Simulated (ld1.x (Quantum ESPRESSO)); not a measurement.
# Changing the settings of an ultrasoft potential for Eu

Aim: generate and test one potential in full, then change one design choice at a time and see what happens to hardness, ghosts and transferability.

Program: ld1.x (Quantum ESPRESSO) 7.5. Reference atom: LDA (PZ), fully relativistic, spherical and spin-unpolarised. All values are calculated.

2 further runs of the same task are left out: 2 set aside as unsound or not needed.

### 1 The atom and the settings

The settings as typed:

```
element                 : europium (Eu, Z = 63)
type                    : ultrasoft
frozen core             : [Kr]
valence charge          : 27
reference configuration : 4d10 4f7 5s2 5p6 5d0 6s2 6p0
partial waves           : 5s (bound): rcut 2.15, rcutus 2.80 bohr; 6s (bound): rcut 2.15, rcutus 2.80 bohr; 5p (bound): rcut 2.15, rcutus 2.65 bohr; 6p (bound, empty): rcut 2.15, rcutus 2.65 bohr; 4d (bound): rcut 1.05, rcutus 1.30 bohr; 5d (bound, empty): rcut 1.05, rcutus 1.30 bohr; 4f (bound): rcut 1.10, rcutus 1.45 bohr; 4f channel at 2.2 Ry: rcut 1.10, rcutus 1.45 bohr
local potential         : all-electron potential smoothed inside 1.35 bohr (lloc = -2)
core correction         : not asked for
augmentation charge     : PSQ, radius 0.85 bohr
```

### 2 The first potential

Input file Eu.in:

```
 &input
   title='Eu', zed=63., rel=2, dft='PZ', iswitch=3,
   config='[Xe] 4f7 5d0 6s2 6p0', rel_dist='average',
   nld=7, rlderiv=3.05, eminld=-12.0, emaxld=5.0, deld=0.04
 /
 &inputp
   pseudotype=3, tm=.true., lloc=-2, rcloc=1.35,
   nlcc=.false.,
   which_augfun='PSQ', rmatch_augfun=0.85,
   file_pseudopw='Eu.UPF', file_wfcaegen='ae.wfc', file_wfcncgen='nc.wfc', file_beta='beta', file_chi='chi', file_wfcusgen='us.wfc'
 /
8
5S  1  0   2.00   0.00  2.15  2.80  0.0
6S  2  0   2.00   0.00  2.15  2.80  0.0
5P  2  1   6.00   0.00  2.15  2.65  0.0
6P  3  1   0.00   0.00  2.15  2.65  0.0
4D  3  2  10.00   0.00  1.05  1.30  0.0
5D  4  2   0.00   0.00  1.05  1.30  0.0
4F  4  3   7.00   0.00  1.10  1.45  0.0
4F  4  3   0.00   2.20  1.10  1.45  0.0
 &test
   configts(1)='4d10 4f7 5s2 5p6 5d0 6s2 6p0'
 /
```

Started as:

```sh
$ ld1.x < Eu.in > Eu.out
```

Output in Eu.out (without the banner and most projector matrices):

```text
     Program LD1 v.7.5
 classical turning point too close to mesh           4           3           3
 classical turning point too close to mesh           4           3          -4
 classical turning point too close to mesh           5           2          -3
     --------------------------- All-electron run ----------------------------

     Eu
     dirac relativistic calculation

     atomic number is 63.00
     dft =PZ   lsd =0 sic =0 latt =0  beta=0.20 tr2=1.0E-14
     Exchange-correlation= PZ
                           (   1   1   0   0   0   0   0)
     mesh =1261 r(mesh) = 100.16965 a.u. xmin = -7.00 dx = 0.01250
     1 Ry =  13.60569312 eV, c = 137.03599908

     n l j   nl                  e(Ry)          e(Ha)          e(eV)
     Spin orbit split results
     1 0 0.5 1S 1( 2.00)     -3548.2012     -1774.1006    -48275.7360
     2 0 0.5 2S 1( 2.00)      -582.4570      -291.2285     -7924.7317
     2 1 0.5 2P 1( 2.00)      -552.7757      -276.3878     -7520.8961
     2 1 1.5 2P 1( 4.00)      -505.2015      -252.6007     -6873.6160
     3 0 0.5 3S 1( 2.00)      -128.1320       -64.0660     -1743.3247
     3 1 0.5 3P 1( 2.00)      -115.2902       -57.6451     -1568.6029
     3 1 1.5 3P 1( 4.00)      -105.5967       -52.7984     -1436.7165
     4 0 0.5 4S 1( 2.00)       -25.3991       -12.6996      -345.5724
     4 1 0.5 4P 1( 2.00)       -20.4408       -10.2204      -278.1106
     4 1 1.5 4P 1( 4.00)       -18.2891        -9.1446      -248.8365
     3 2 1.5 3D 1( 4.00)       -83.3009       -41.6504     -1133.3664
     3 2 2.5 3D 1( 6.00)       -81.1896       -40.5948     -1104.6406
     5 0 0.5 5S 1( 2.00)        -3.2866        -1.6433       -44.7170
     5 1 0.5 5P 1( 2.00)        -1.9532        -0.9766       -26.5751
     5 1 1.5 5P 1( 4.00)        -1.6707        -0.8354       -22.7313
     4 2 1.5 4D 1( 4.00)       -10.1144        -5.0572      -137.6140
     4 2 2.5 4D 1( 6.00)        -9.7285        -4.8642      -132.3629
     4 3 2.5 4F 1( 3.00)        -0.2397        -0.1198        -3.2608
     4 3 3.5 4F 1( 4.00)        -0.1942        -0.0971        -2.6424
     5 2 1.5 5D 1( 0.00)        -0.1346        -0.0673        -1.8318
     5 2 2.5 5D 1( 0.00)        -0.1209        -0.0605        -1.6454
     6 0 0.5 6S 1( 2.00)        -0.2771        -0.1385        -3.7696
     6 1 0.5 6P 1( 0.00)        -0.1025        -0.0513        -1.3949
     6 1 1.5 6P 1( 0.00)        -0.0872        -0.0436        -1.1861
     Averaged results
     1 0     1S 1( 2.00)     -3548.2012     -1774.1006    -48275.7360
     2 0     2S 1( 2.00)      -582.4570      -291.2285     -7924.7317
     2 1     2P 1( 6.00)      -521.0595      -260.5298     -7089.3760
     3 0     3S 1( 2.00)      -128.1320       -64.0660     -1743.3247
     3 1     3P 1( 6.00)      -108.8279       -54.4139     -1480.6786
     4 0     4S 1( 2.00)       -25.3991       -12.6996      -345.5724
     4 1     4P 1( 6.00)       -19.0063        -9.5032      -258.5945
     3 2     3D 1(10.00)       -82.0341       -41.0171     -1116.1309
     5 0     5S 1( 2.00)        -3.2866        -1.6433       -44.7170
     5 1     5P 1( 6.00)        -1.7649        -0.8824       -24.0125
     4 2     4D 1(10.00)        -9.8829        -4.9414      -134.4634
     4 3     4F 1( 7.00)        -0.2137        -0.1068        -2.9074
     5 2     5D 1( 0.00)        -0.1264        -0.0632        -1.7200
     6 0     6S 1( 2.00)        -0.2771        -0.1385        -3.7696
     6 1     6P 1( 0.00)        -0.0923        -0.0461        -1.2557

     final scf error:  7.9E-15 reached in  29 iterations

     Etot =  -21689.532276 Ry,  -10844.766138 Ha, -295101.120132 eV

     Ekin =   23581.136244 Ry,   11790.568122 Ha,  320837.703230 eV
     Encl =  -53242.750615 Ry,  -26621.375308 Ha, -724404.525898 eV
     Eh   =    8443.541929 Ry,    4221.770964 Ha,  114880.240352 eV
     Exc  =    -471.459834 Ry,    -235.729917 Ha,   -6414.537816 eV

     normalization and overlap integrals

     s(1S/1S) =  1.000000  <r> =   0.0223  <r2> =    0.0007  r(max) =   0.0142
     s(2S/2S) =  1.000000  <r> =   0.0946  <r2> =    0.0106  r(max) =   0.0806
     s(2P/2P) =  1.000000  <r> =   0.0791  <r2> =    0.0077  r(max) =   0.0612
     s(2P/2P) =  1.000000  <r> =   0.0858  <r2> =    0.0090  r(max) =   0.0668
     s(3S/3S) =  1.000000  <r> =   0.2494  <r2> =    0.0712  r(max) =   0.2304
     s(3P/3P) =  1.000000  <r> =   0.2390  <r2> =    0.0664  r(max) =   0.2164
     s(3P/3P) =  1.000000  <r> =   0.2519  <r2> =    0.0736  r(max) =   0.2275
     s(4S/4S) =  1.000000  <r> =   0.5663  <r2> =    0.3623  r(max) =   0.5256
     s(4P/4P) =  1.000000  <r> =   0.5792  <r2> =    0.3821  r(max) =   0.5323
     s(4P/4P) =  1.000000  <r> =   0.6089  <r2> =    0.4220  r(max) =   0.5595
     s(3D/3D) =  1.000000  <r> =   0.2237  <r2> =    0.0589  r(max) =   0.1817
     s(3D/3D) =  1.000000  <r> =   0.2277  <r2> =    0.0609  r(max) =   0.1863
     s(5S/5S) =  1.000000  <r> =   1.3806  <r2> =    2.1482  r(max) =   1.2298
     s(5P/5P) =  1.000000  <r> =   1.5626  <r2> =    2.7821  r(max) =   1.3423
     s(5P/5P) =  1.000000  <r> =   1.6654  <r2> =    3.1645  r(max) =   1.4288
     s(4D/4D) =  1.000000  <r> =   0.6484  <r2> =    0.4885  r(max) =   0.5666
     s(4D/4D) =  1.000000  <r> =   0.6590  <r2> =    0.5045  r(max) =   0.5737
     s(4F/4F) =  1.000000  <r> =   0.9654  <r2> =    1.3059  r(max) =   0.5882
     s(4F/4F) =  1.000000  <r> =   0.9877  <r2> =    1.3854  r(max) =   0.5956
     s(5D/5D) =  1.000000  <r> =   3.2311  <r2> =   13.1475  r(max) =   2.1316
     s(5D/5D) =  1.000000  <r> =   3.3649  <r2> =   14.2889  r(max) =   2.2130
     s(6S/6S) =  1.000000  <r> =   4.2072  <r2> =   20.1411  r(max) =   3.5586
     s(6P/6P) =  1.000000  <r> =   5.6686  <r2> =   36.9622  r(max) =   4.6850
     s(6P/6P) =  1.000000  <r> =   6.0288  <r2> =   41.7895  r(max) =   4.9872

     ------------------------ End of All-electron run ------------------------

     --------------------- Generating US pseudopotential ---------------------

      Generating local potential from pseudized AE potential:
      Matching radius rcloc =   1.3500
      Enforcing V''(0)=0 (lloc=-2)

      Local pseudo, rcloc= 1.359 Estimated cut-off energy=    17.15 Ry

     Fully relativistic calculation: |psi|^2

     Wfc 5S LC norm =  0.99974752 SC norm =  0.00025244 missing  0.00000004

     Wfc 6S LC norm =  0.99997377 SC norm =  0.00002448 missing  0.00000175

     Wfc 5P LC norm =  0.99980314 SC norm =  0.00019679 missing  0.00000007

     Wfc 5P LC norm =  0.99982592 SC norm =  0.00017373 missing  0.00000035

     Wfc 6P LC norm =  0.99998630 SC norm =  0.00001313 missing  0.00000057

     Wfc 6P LC norm =  0.99998777 SC norm =  0.00001012 missing  0.00000210

     Wfc 4D LC norm =  0.99911588 SC norm =  0.00088412 missing  0.00000000

     Wfc 4D LC norm =  0.99913909 SC norm =  0.00086091 missing  0.00000000

     Wfc 5D LC norm =  0.99994984 SC norm =  0.00005001 missing  0.00000015

     Wfc 5D LC norm =  0.99995372 SC norm =  0.00004211 missing  0.00000417

     Wfc 4F LC norm =  0.99952904 SC norm =  0.00047096 missing  0.00000000

     Wfc 4F LC norm =  0.99954025 SC norm =  0.00045948 missing  0.00000027
      Wfc-us  5S rcutus= 2.806  Estimated cut-off energy=     7.40 Ry
      Wfc-us  6S rcutus= 2.806  Estimated cut-off energy=    15.09 Ry
      Wfc-us  5P rcutus= 2.669  Estimated cut-off energy=    12.13 Ry
      Wfc-us  5P rcutus= 2.669  Estimated cut-off energy=    11.98 Ry
      Wfc-us  6P rcutus= 2.669  Estimated cut-off energy=    22.68 Ry
      Wfc-us  6P rcutus= 2.669  Estimated cut-off energy=    22.20 Ry
      Wfc-us  4D rcutus= 1.293  Estimated cut-off energy=    75.05 Ry
      Wfc-us  4D rcutus= 1.293  Estimated cut-off energy=    74.88 Ry
      Wfc-us  5D rcutus= 1.293  Estimated cut-off energy=    61.52 Ry
      Wfc-us  5D rcutus= 1.293  Estimated cut-off energy=    61.21 Ry
      Wfc-us  4F rcutus= 1.465  Estimated cut-off energy=    73.95 Ry
      Wfc-us  4F rcutus= 1.465  Estimated cut-off energy=    73.87 Ry
      Wfc-us  4F rcutus= 1.465  Estimated cut-off energy=   126.41 Ry
      Wfc-us  4F rcutus= 1.465  Estimated cut-off energy=   126.03 Ry

     Q pseudized with Bessel functions
     Expected ecutrho=     977.5661 due to l1=  3   l2=  3

     ------------------- End of pseudopotential generation -------------------

 classical turning point too close to mesh           4           3           3
 classical turning point too close to mesh           4           3          -4
 classical turning point too close to mesh           5           2          -3
     [... the all-electron block is printed once more ...]


     Computing logarithmic derivative in   3.04389
     Computing logarithmic derivative in   3.04389
     Computing the partial wave expansion
     R is outside the sphere for l=    0 j= 0.50
     R is outside the sphere for l=    0 j= 0.50
     R is outside the sphere for l=    1 j= 0.50
     R is outside the sphere for l=    1 j= 0.50
     R is outside the sphere for l=    1 j= 1.50
     R is outside the sphere for l=    1 j= 1.50
     R is outside the sphere for l=    2 j= 1.50
     R is outside the sphere for l=    2 j= 1.50
     R is outside the sphere for l=    2 j= 2.50
     R is outside the sphere for l=    2 j= 2.50
     R is outside the sphere for l=    3 j= 2.50
     R is outside the sphere for l=    3 j= 2.50
     R is outside the sphere for l=    3 j= 3.50
     R is outside the sphere for l=    3 j= 3.50

     ---------------------- Testing the pseudopotential ----------------------

     Eu
     dirac relativistic calculation

     atomic number is 63.00   valence charge is 27.00
     dft =PZ   lsd =0 sic =0 latt =0  beta=0.20 tr2=1.0E-14
     mesh =1261 r(mesh) = 100.16965 xmin = -7.00 dx = 0.01250

     n l  j  nl             e AE (Ry)       e PS (Ry)    De AE-PS (Ry)
     3 2 1.5 4D   1( 4.00)      -10.11445      -10.11444       -0.00000
     3 2 2.5 4D   1( 6.00)       -9.72850       -9.72850       -0.00000
     4 3 2.5 4F   1( 3.00)       -0.23967       -0.23966       -0.00001
     4 3 3.5 4F   1( 4.00)       -0.19421       -0.19422        0.00001
     1 0 0.5 5S   1( 2.00)       -3.28664       -3.28664        0.00000
     2 1 0.5 5P   1( 2.00)       -1.95323       -1.95323        0.00000
     2 1 1.5 5P   1( 4.00)       -1.67072       -1.67072        0.00000
     4 2 1.5 5D   1( 0.00)       -0.13464       -0.13459       -0.00005
     4 2 2.5 5D   1( 0.00)       -0.12093       -0.12093       -0.00001
     2 0 0.5 6S   1( 2.00)       -0.27706       -0.27706        0.00000
     3 1 0.5 6P   1( 0.00)       -0.10252       -0.10252       -0.00000
     3 1 1.5 6P   1( 0.00)       -0.08718       -0.08718       -0.00000

     eps = 3.9E-16  iter =  4

     Etot =  -21689.532276 Ry,  -10844.766138 Ha, -295101.120132 eV
     Etotps =  -702.665105 Ry,    -351.332552 Ha,   -9560.245786 eV

     Ekin =     105.437788 Ry,      52.718894 Ha,    1434.554183 eV
     Encl =   -1391.246053 Ry,    -695.623027 Ha,  -18928.866856 eV
     Ehrt =     600.573690 Ry,     300.286845 Ha,    8171.221323 eV
     Ecxc =     -50.338597 Ry,     -25.169298 Ha,    -684.891497 eV
     Epseu=      32.908067 Ry,      16.454034 Ha,     447.737062 eV

     ---------------------- End of pseudopotential test ----------------------
```

Wall time 5 s (1 thread, shared host). (Generation and the later configuration tests together.)

### 3 Testing the new file in other configurations

Input file Eu.test.in:

```
 &input
   title='Eu', zed=63., rel=2, dft='PZ', iswitch=2,
   config='[Xe] 4f7 5d0 6s2 6p0', rel_dist='average'
 /
 &test
   file_pseudo='Eu.UPF', nconf=8,
   configts(1)='4d10 4f7 5s2 5p6 5d0 6s2 6p0',
   configts(2)='4d10 4f7 5s2 5p6 5d0 6s1 6p0',
   configts(3)='4d10 4f7 5s2 5p6 5d0 6s0 6p0',
   configts(4)='4d10 4f6 5s2 5p6 5d0 6s0 6p0',
   configts(5)='4d10 4f7 5s2 5p6 5d1 6s1 6p0',
   configts(6)='4d10 4f7 5s2 5p5 5d0 6s2 6p0',
   configts(7)='4d10 4f5 5s2 5p6 5d0 6s0 6p0',
   configts(8)='4d10 4f7 5s2 5p6 5d1 6s0 6p0'
 /
```

Started as:

```sh
$ ld1.x < Eu.test.in > Eu.test.out
```

Eu.test.out, the pseudopotential blocks:

```text
     ---------------------- Testing the pseudopotential ----------------------

     Eu
     dirac relativistic calculation

     atomic number is 63.00   valence charge is 27.00
     dft =PZ   lsd =0 sic =0 latt =0  beta=0.20 tr2=1.0E-14
     mesh =1261 r(mesh) = 100.16965 xmin = -7.00 dx = 0.01250

     n l  j  nl             e AE (Ry)       e PS (Ry)    De AE-PS (Ry)
     3 2 1.5 4D   1( 4.00)      -10.11445      -10.11444       -0.00000
     3 2 2.5 4D   1( 6.00)       -9.72850       -9.72850       -0.00000
     4 3 2.5 4F   1( 3.00)       -0.23967       -0.23966       -0.00001
     4 3 3.5 4F   1( 4.00)       -0.19421       -0.19422        0.00001
     1 0 0.5 5S   1( 2.00)       -3.28664       -3.28664        0.00000
     2 1 0.5 5P   1( 2.00)       -1.95323       -1.95323        0.00000
     2 1 1.5 5P   1( 4.00)       -1.67072       -1.67072        0.00000
     4 2 1.5 5D   1( 0.00)       -0.13464       -0.13459       -0.00005
     4 2 2.5 5D   1( 0.00)       -0.12093       -0.12093       -0.00001
     2 0 0.5 6S   1( 2.00)       -0.27706       -0.27706        0.00000
     3 1 0.5 6P   1( 0.00)       -0.10252       -0.10252       -0.00000
     3 1 1.5 6P   1( 0.00)       -0.08718       -0.08718       -0.00000

     eps = 3.9E-16  iter =  4

     Etot =  -21689.532276 Ry,  -10844.766138 Ha, -295101.120132 eV
     Etotps =  -702.665105 Ry,    -351.332552 Ha,   -9560.245786 eV

     Ekin =     105.437788 Ry,      52.718894 Ha,    1434.554183 eV
     Encl =   -1391.246053 Ry,    -695.623027 Ha,  -18928.866856 eV
     Ehrt =     600.573690 Ry,     300.286845 Ha,    8171.221323 eV
     Ecxc =     -50.338597 Ry,     -25.169298 Ha,    -684.891497 eV
     Epseu=      32.908067 Ry,      16.454034 Ha,     447.737062 eV

     ---------------------- End of pseudopotential test ----------------------

     ---------------------- Testing the pseudopotential ----------------------

     Eu
     dirac relativistic calculation

     atomic number is 63.00   valence charge is 27.00
     dft =PZ   lsd =0 sic =0 latt =0  beta=0.20 tr2=1.0E-14
     mesh =1261 r(mesh) = 100.16965 xmin = -7.00 dx = 0.01250

     n l  j  nl             e AE (Ry)       e PS (Ry)    De AE-PS (Ry)
     3 2 1.5 4D   1( 4.00)      -10.57370      -10.57351       -0.00018
     3 2 2.5 4D   1( 6.00)      -10.18786      -10.18761       -0.00025
     4 3 2.5 4F   1( 3.00)       -0.69977       -0.69957       -0.00019
     4 3 3.5 4F   1( 4.00)       -0.65418       -0.65398       -0.00020
     1 0 0.5 5S   1( 2.00)       -3.75149       -3.75107       -0.00042
     2 1 0.5 5P   1( 2.00)       -2.41703       -2.41652       -0.00050
     2 1 1.5 5P   1( 4.00)       -2.13351       -2.13306       -0.00045
     4 2 1.5 5D   1( 0.00)       -0.55261       -0.55382        0.00121
     4 2 2.5 5D   1( 0.00)       -0.53492       -0.53488       -0.00004
     2 0 0.5 6S   1( 1.00)       -0.64605       -0.64599       -0.00006
     3 1 0.5 6P   1( 0.00)       -0.42187       -0.42185       -0.00001
     3 1 1.5 6P   1( 0.00)       -0.39506       -0.39502       -0.00004

     eps = 2.1E-15  iter = 12

     Etot =  -21689.074524 Ry,  -10844.537262 Ha, -295094.892100 eV
     Etotps =  -702.207391 Ry,    -351.103696 Ha,   -9554.018273 eV
     dEtot_ae =       0.457752 Ry
     dEtot_ps =       0.457714 Ry,   Delta E=       0.000038 Ry

     Ekin =     104.274307 Ry,      52.137153 Ha,    1418.724216 eV
     Encl =   -1378.824118 Ry,    -689.412059 Ha,  -18759.857815 eV
     Ehrt =     588.422588 Ry,     294.211294 Ha,    8005.897157 eV
     Ecxc =     -50.047828 Ry,     -25.023914 Ha,    -680.935388 eV
     Epseu=      33.967660 Ry,      16.983830 Ha,     462.153556 eV

     ---------------------- End of pseudopotential test ----------------------

     ---------------------- Testing the pseudopotential ----------------------

     Eu
     dirac relativistic calculation

     atomic number is 63.00   valence charge is 27.00
     dft =PZ   lsd =0 sic =0 latt =0  beta=0.20 tr2=1.0E-14
     mesh =1261 r(mesh) = 100.16965 xmin = -7.00 dx = 0.01250

     n l  j  nl             e AE (Ry)       e PS (Ry)    De AE-PS (Ry)
     3 2 1.5 4D   1( 4.00)      -11.10660      -11.10458       -0.00202
     3 2 2.5 4D   1( 6.00)      -10.72092      -10.71882       -0.00210
     4 3 2.5 4F   1( 3.00)       -1.23308       -1.23210       -0.00098
     4 3 3.5 4F   1( 4.00)       -1.18728       -1.18631       -0.00097
     1 0 0.5 5S   1( 2.00)       -4.29106       -4.29113        0.00007
     2 1 0.5 5P   1( 2.00)       -2.95363       -2.95354       -0.00010
     2 1 1.5 5P   1( 4.00)       -2.66776       -2.66774       -0.00001
     4 2 1.5 5D   1( 0.00)       -1.02613       -1.03021        0.00408
     4 2 2.5 5D   1( 0.00)       -1.00405       -1.00467        0.00062
     2 0 0.5 6S   1( 0.00)       -1.02704       -1.02762        0.00058
     3 1 0.5 6P   1( 0.00)       -0.74589       -0.74671        0.00082
     3 1 1.5 6P   1( 0.00)       -0.70539       -0.70587        0.00048

     eps = 6.3E-15  iter = 14

     Etot =  -21688.233583 Ry,  -10844.116792 Ha, -295083.450512 eV
     Etotps =  -701.366361 Ry,    -350.683181 Ha,   -9542.575481 eV
     dEtot_ae =       1.298693 Ry
     dEtot_ps =       1.298743 Ry,   Delta E=      -0.000050 Ry

     Ekin =     102.040906 Ry,      51.020453 Ha,    1388.337250 eV
     Encl =   -1364.410824 Ry,    -682.205412 Ha,  -18563.754966 eV
     Ehrt =     574.809291 Ry,     287.404645 Ha,    7820.678816 eV
     Ecxc =     -49.756687 Ry,     -24.878344 Ha,    -676.974218 eV
     Epseu=      35.950953 Ry,      17.975477 Ha,     489.137637 eV

     ---------------------- End of pseudopotential test ----------------------
```

5 tests gave no usable energy difference (4d10 4f6 5s2 5p6 5d0 6s0 6p0; 4d10 4f7 5s2 5p6 5d1 6s1 6p0; 4d10 4f7 5s2 5p5 5d0 6s2 6p0; 4d10 4f5 5s2 5p6 5d0 6s0 6p0; others); the test run stopped with "negative rho".

The tests as a table, with energies relative to 4d10 4f7 5s2 5p6 5d0 6s2 6p0. The frozen-core shift comes from a second all-electron run, not shown, with the core orbitals held at their reference shape; it is that run's ΔE less the relaxed one.

```tsv
valence configuration	charge	ΔE all-electron (eV)	error AE − PS (meV)	frozen-core shift (meV)
4d10 4f7 5s2 5p6 5d0 6s1 6p0	+1	6.228	+0.5	0.0
4d10 4f7 5s2 5p6 5d0 6s0 6p0	+2	17.670	-0.7	+0.2
```

(Part 1 of 2 ends here.)
